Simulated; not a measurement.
# Y5Ti3: the cost of one run

Program: an electronic-structure code. Level of theory: DFT PBEsol, scalar-relativistic, plane waves, PAW. These are calculated values, not measurements.

1 further run of the same task is left out (set aside as unsound or not needed). Runs told in other sessions of the task aren't counted.

## 1. The structure to begin with

It takes space group Pmmm (No. 47, orthorhombic). Conventional cell: a = 3.885 Å, b = 4.002 Å, c = 8.052 Å, α = 90.00°, β = 90.00°, γ = 90.00°. Ti (site symmetry mm2) is surrounded by 10 Al at 2.71 to 2.92 Å and 2 Ti at 2.88 Å. Around Ti (site symmetry mmm) lie 8 Al at 2.79 Å and 4 Ti at 2.88 Å. Al (site symmetry mmm) is surrounded by 4 Al at 2.75 Å and 8 Ti at 2.79 to 2.92 Å. Al (site symmetry mmm) is surrounded by 4 Ti at 2.76 Å and 8 Al at 2.79 to 2.85 Å. Around Al (site symmetry mmm) lie 4 Ti at 2.71 Å and 8 Al at 2.79 to 2.89 Å. Al (site symmetry mm2) has 6 Al at 2.75 to 2.89 Å and 6 Ti at 2.79 Å in its first shell of neighbours.

As a file:

```
CELL_PARAMETERS angstrom
3.88544 0.00000 0.00000
0.00000 4.00179 0.00000
0.00000 0.00000 8.05244
ATOMIC_POSITIONS crystal
Ti 0.00000 0.50000 0.26461
Ti 0.00000 0.50000 0.73539
Ti 0.50000 0.50000 0.00000
Al 0.00000 0.00000 0.00000
Al 0.00000 0.00000 0.50000
Al 0.50000 0.50000 0.50000
Al 0.50000 0.00000 0.24170
Al 0.50000 0.00000 0.75830
```

It goes back to an entry of the Materials Project, which need not be the stable form.

It is the result of an earlier relaxation at this level (volume 15.65 Å³/atom; gap on the mesh: none (metal)).

## 2. The substitution Al → Y

Y5Ti3 starts from the relaxed positions of Ti3Al5, with all lengths scaled by 1.210, a guess from tabulated radii.

## 3. A first look at the start (Y5Ti3)

Contents of input.yaml:

```yaml
crystal:
  lattice:
    - [4.6996690926, 0.0, 0.0]
    - [0.0, 4.8404060595, 0.0]
    - [0.0, 0.0, 9.7399096742]
  atoms:
    - { symbol: Ti, position: [0.0, 0.5, 0.2646132922] }
    - { symbol: Ti, position: [0.0, 0.5, 0.7353867078] }
    - { symbol: Ti, position: [0.5, 0.5, 0.0] }
    - { symbol: "Y", position: [0.0, 0.0, 0.0] }
    - { symbol: "Y", position: [0.0, 0.0, 0.5] }
    - { symbol: "Y", position: [0.5, 0.5, 0.5] }
    - { symbol: "Y", position: [0.5, 0.0, 0.2417027399] }
    - { symbol: "Y", position: [0.5, 0.0, 0.7582972601] }
basis:
  ecutwfc: 420
kpoints:
  mp_grid: { grid: [4, 4, 2] }
hamiltonian:
  xc: pbesol
scf:
  occupations: { method: gaussian, width: 0.1 }
output:
  forces: true
  stress: true
  eigenvalues: true
```

The run is started by

```sh
> dft run input.yaml --threads 2 --pin off --max-ram 5120MiB --backend cpu --events-out ev --progress --plain --runs-dir out
```

What time and memory should one allow on 2 threads of AMD EPYC 7R43 (Zen 3), shared host?

About 5.8 s, with a peak of 0.65 GiB.
